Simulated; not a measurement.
# Y: a trial structure relaxed, part 2 of 2

Aim: relax Y from this start, O type (P6_3/mmc, No. 194), and see where it ends.

DFT PBE, scalar-relativistic, plane waves, PAW.

## 4. The relaxation

The input, input.yaml:

```yaml
crystal:
  lattice:
    - [3.5131883338, 0.0, 0.0]
    - [-1.7565941669, 3.0425103453, 0.0]
    - [0.0, 0.0, 12.4638279827]
  atoms:
    - { symbol: "Y", position: [0.3333333333, 0.6666666667, 0.1120204982] }
    - { symbol: "Y", position: [0.6666666667, 0.3333333333, 0.6120204982] }
    - { symbol: "Y", position: [0.3333333333, 0.6666666667, 0.3879795018] }
    - { symbol: "Y", position: [0.6666666667, 0.3333333333, 0.8879795018] }
basis:
  ecutwfc: 420
kpoints:
  mp_grid: { grid: [15, 15, 4] }
hamiltonian:
  xc: pbe
scf:
  occupations: { method: gaussian, width: 0.1 }
output:
  forces: true
  stress: true
  eigenvalues: true
relax:
  adjacent_minimum: "off"
  f_tol: 0.01
  max_steps: 80
  cell: { stress_tol: 0.05 }
```

Standard output (excerpt; [...] marks lines left out):

```text
Warning: RAYON_NUM_THREADS=1 ignored (pool sized by the plan → 1); use --threads N
[...]
Pseudopotentials: kind: paw
Pseudopotential: Y, paw, valence charge 11, recommended cutoff 420 eV (normal), Y.paw
Functional definition: PBE
[...]
Crystal: 4 atoms, lattice volume = 133.225 Å³
Basis set: ecut = 420 eV, 2579 PW (Γ), exchange–correlation on 48×48×180 points (8 copies of the dense FFT grid, shifted against one another)
Bands: 27, of which v1, the nominal top of the filled ones, is band 22 counted from 1 (21 counted from 0)
Symmetry: 24 space group operations
Space group: P63/mmc (ITA 194), of the structure as read, at distance tolerance 5.1e-5 Å
k-points: 81 of 900
[...]
SCF iter   1: F=—  HF=-15394.052574 eV  |F-HF|=—  |Δ(HF+E_count)|=         —  Δρ=4.71e-3  dr2=3.04e-2  ethr=1.77e-3  ⟨swp⟩=5.4  Hψ=9158  notcnv=0
[...]
--- Stress (GPa, compression-positive) ---
       -0.003144      -0.000000       0.000000
        0.000000      -0.003144      -0.000000
        0.000000      -0.000000      -0.012310
  P = ⅓ Tr σ = -0.0062 GPa (-0.062 kbar)
--- Band table (eV; the first three rows and the last of 81) ---
[... band rows left out ...]
[...]
--- Relaxed structure (3 steps of the walk, 3 accepted, 1 SCFs on fresh bases) ---
  F+E_penalty+E_count = -15394.05166024 eV   max|allowed force component| = 4.087e-4 eV/Å   (the final SCF, on the basis selected at the relaxed cell)
  cell:  # Å, volume = 132.9388 Å³
    - [3.5111924336392715, 0.0, 0.0]
    - [-1.7555962168196357, 3.040781845107316, 0.0]
    - [0.0, 0.0, 12.451218220576786]
  atoms:
    - { symbol: Y, position: [0.33333333333333326, 0.6666666666666665, 0.11260899700730119] }
    - { symbol: Y, position: [0.6666666666666666, 0.33333333333333326, 0.6126089970073012] }
    - { symbol: Y, position: [0.33333333333333326, 0.6666666666666665, 0.3873910029926989] }
    - { symbol: Y, position: [0.6666666666666666, 0.33333333333333326, 0.8873910029926987] }
```

Wall time 56 s (1 thread of an Arm CPU, shared host); peak memory 0.5 GiB.

Relaxation path:

| step | E - E(step 1) (eV/cell) | largest force component (eV/Å) | pressure (GPa) | volume (Å³) |
| --- | --- | --- | --- | --- |
| 1 | 0.0000 | 0.0490 | -0.02 | 133.22 |
| 2 | -0.0006 | 0.0251 | -0.03 | 132.91 |
| 3 | -0.0007 | 0.0004 | -0.01 | 132.94 |
| 4 | -0.0007 | 0.0004 | -0.01 | 132.94 |

Step 1 is the start. Step 4 repeats the geometry before it on a plane-wave basis chosen anew for that cell, so its energy need not be comparable with the rows above.

|  | before | after | change |
| --- | --- | --- | --- |
| a (Å) | 3.513 | 3.511 | -0.1 % |
| b (Å) | 3.513 | 3.511 | -0.1 % |
| c (Å) | 12.464 | 12.451 | -0.1 % |
| volume (Å³/atom) | 33.31 | 33.23 | -0.2 % |
| shortest distance (Å) | 3.440 | 3.421 | -0.5 % |
| space group (0.01 Å) | P6_3/mmc | P6_3/mmc | same |

The run keeps the 24 symmetry operations of the start, so it could not have lowered the symmetry.

## 5. Results

This closing draws on all 2 parts. Changes of volume or cell count from the first structure of part 1.

```
       quantity                                                                        value
           cell  a = 3.511 Å, b = 3.511 Å, c = 12.451 Å, α = 90.00°, β = 90.00°, γ = 120.00°
    space group                                                           P6_3/mmc (No. 194)
         volume                                                                33.23 Å³/atom
gap on the mesh                                                                 none (metal)
```

The space group stayed P6_3/mmc, and from the first guess the volume went from 37.38 to 33.23 Å³/atom. Where forces pass 15 eV/Å atoms stand far too close, the PAW spheres overlap strongly and those numbers are rough.
